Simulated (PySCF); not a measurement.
# InCl3 (SMILES [Cl][In]([Cl])[Cl]) at TPSSh/def2-TZVPP (core potential)

Aim: the vertical singlet–triplet gap of InCl3 at TPSSh/def2-TZVPP (core potential), from 2 runs. Input form: a Python script.

The calculation is run with PySCF 2.14.0.

1 further run of the same task is left out (set aside as unsound or not needed).

## (1) The system as given

InCl3: 4 atoms, total charge 0, spin state singlet. As SMILES, `[Cl][In]([Cl])[Cl]`. The shape is that of a PBE0-D4/def2-TZVP optimisation.

Bond lengths: Cl1–In2 2.293 Å, In2–Cl3 2.293 Å, In2–Cl4 2.293 Å. Angles: Cl1–In2–Cl3 120.0°, Cl1–In2–Cl4 120.0°, Cl3–In2–Cl4 120.0°.

## (2) The energy at TPSSh/def2-TZVPP (core potential)

Contents of job.py:

```python
# [Cl][In]([Cl])[Cl]
from pyscf import gto, dft

mol = gto.M(
    atom='''
Cl    -0.383425     0.985492     4.183098
In     0.027212    -0.027968    -0.010016
Cl     1.919773    -3.751484    -1.162748
Cl    -1.458869     2.680199    -3.048506
''',
    unit='bohr',
    basis='def2-tzvpp',
    charge=0,
    ecp={'In': 'def2-svp'},
    verbose=3,
    max_memory=1860,
)

ks = dft.RKS(mol, xc='tpssh')
ks.grids.level = 4
ks.conv_tol = 1e-10
ks.kernel()
if not ks.converged:
    ks = ks.newton().run(ks.mo_coeff, ks.mo_occ)

e_final = ks.e_tot
print('Final energy', e_final)
```

Launch:

```
$ OMP_NUM_THREADS=1 python job.py
```

Output:

```text
converged SCF energy = -1570.90711620128
Final energy -1570.9071162012765
```

It took 64 s on 1 thread of Arm Neoverse V1, shared host; peak memory 1.6 GiB.

## (3) The triplet

Contents of mol.xyz:

```xyz
4
Cl3In
Cl    -0.202900     0.521500     2.213600
In     0.014400    -0.014800    -0.005300
Cl     1.015900    -1.985200    -0.615300
Cl    -0.772000     1.418300    -1.613200
```

Contents of input.py:

```python
from pyscf import gto, dft

system = gto.M(
    atom='mol.xyz',
    charge=0,
    verbose=3,
    basis='def2-tzvpp',
    max_memory=1860,
    ecp={'In': 'def2-svp'},
    spin=2,
)

ks = dft.UKS(system)
ks.xc = 'tpssh'
ks.conv_tol = 1e-10
ks.grids.level = 4
ks.kernel()
if not ks.converged:
    ks = ks.newton().run(ks.mo_coeff, ks.mo_occ)

e_tot = ks.e_tot
print('E = %.10f Eh' % e_tot)
```

Launch:

```
$ OMP_NUM_THREADS=1 python input.py
```

Output:

```text
WARN: HOMO -0.506733819369373 >= LUMO -0.606708571155423

WARN: HOMO 0.058067243207087 >= LUMO 0.0463856830979773

WARN: HOMO -0.112681303544936 >= LUMO -0.302021053236886

WARN: HOMO -0.144572873781292 >= LUMO -0.263191436066431

WARN: HOMO -0.144767246773809 >= LUMO -0.290016309931668

WARN: HOMO -0.145487884076522 >= LUMO -0.288234020713727

WARN: HOMO -0.146877409789619 >= LUMO -0.295923866776367

WARN: HOMO -0.148645617660054 >= LUMO -0.295264153561638

WARN: HOMO -0.14969275431708 >= LUMO -0.29604407286233

WARN: HOMO -0.149302322027153 >= LUMO -0.295389401553282

WARN: HOMO -0.149276274636207 >= LUMO -0.295280784334295

WARN: HOMO -0.149373426470559 >= LUMO -0.295312067435069

WARN: HOMO -0.149330606743873 >= LUMO -0.295270208418406

WARN: HOMO -0.149320409858348 >= LUMO -0.295288396069544

WARN: HOMO -0.149308784456061 >= LUMO -0.295274520622074

WARN: HOMO -0.149306385905623 >= LUMO -0.295269035663816

WARN: HOMO -0.149306958713125 >= LUMO -0.295269400973767

WARN: HOMO -0.149306495357574 >= LUMO -0.295269029875351

WARN: HOMO -0.149306383574754 >= LUMO -0.295268923852977

WARN: HOMO -0.149306745846847 >= LUMO -0.295268973226841

WARN: HOMO -0.149306573088806 >= LUMO -0.295269007435977

WARN: HOMO -0.149306602880042 >= LUMO -0.295268966621197

converged SCF energy = -1570.73492994626  <S^2> = 2.0040957  2S+1 = 3.0027292
E = -1570.7349299463 Eh
```

Wall time 3.9 min (1 thread of Arm Neoverse V1, shared host); peak memory 1.6 GiB.

## (4) What came out

Level: TPSSh/def2-TZVPP (core potential).

| quantity | value |
| --- | --- |
| singlet: total energy | -1570.90712 Eh |
| singlet: dipole moment | 0.00 D |
| singlet: HOMO energy | -8.70 eV |
| singlet: LUMO energy | -3.29 eV |
| singlet: HOMO–LUMO gap | 5.41 eV |
| triplet: total energy | -1570.73493 Eh |
| triplet: dipole moment | 0.00 D |
| triplet: HOMO energy (highest over α and β) | -4.06 eV |
| triplet: ⟨S²⟩ | 2.004 |
| vertical energy of the triplet above the singlet | 4.685 eV |

At this shape the triplet lies 4.69 eV (108 kcal/mol) above the singlet. Mulliken charges (singlet) run from -0.33 on Cl1 to +0.99 on In2; they depend strongly on the basis.
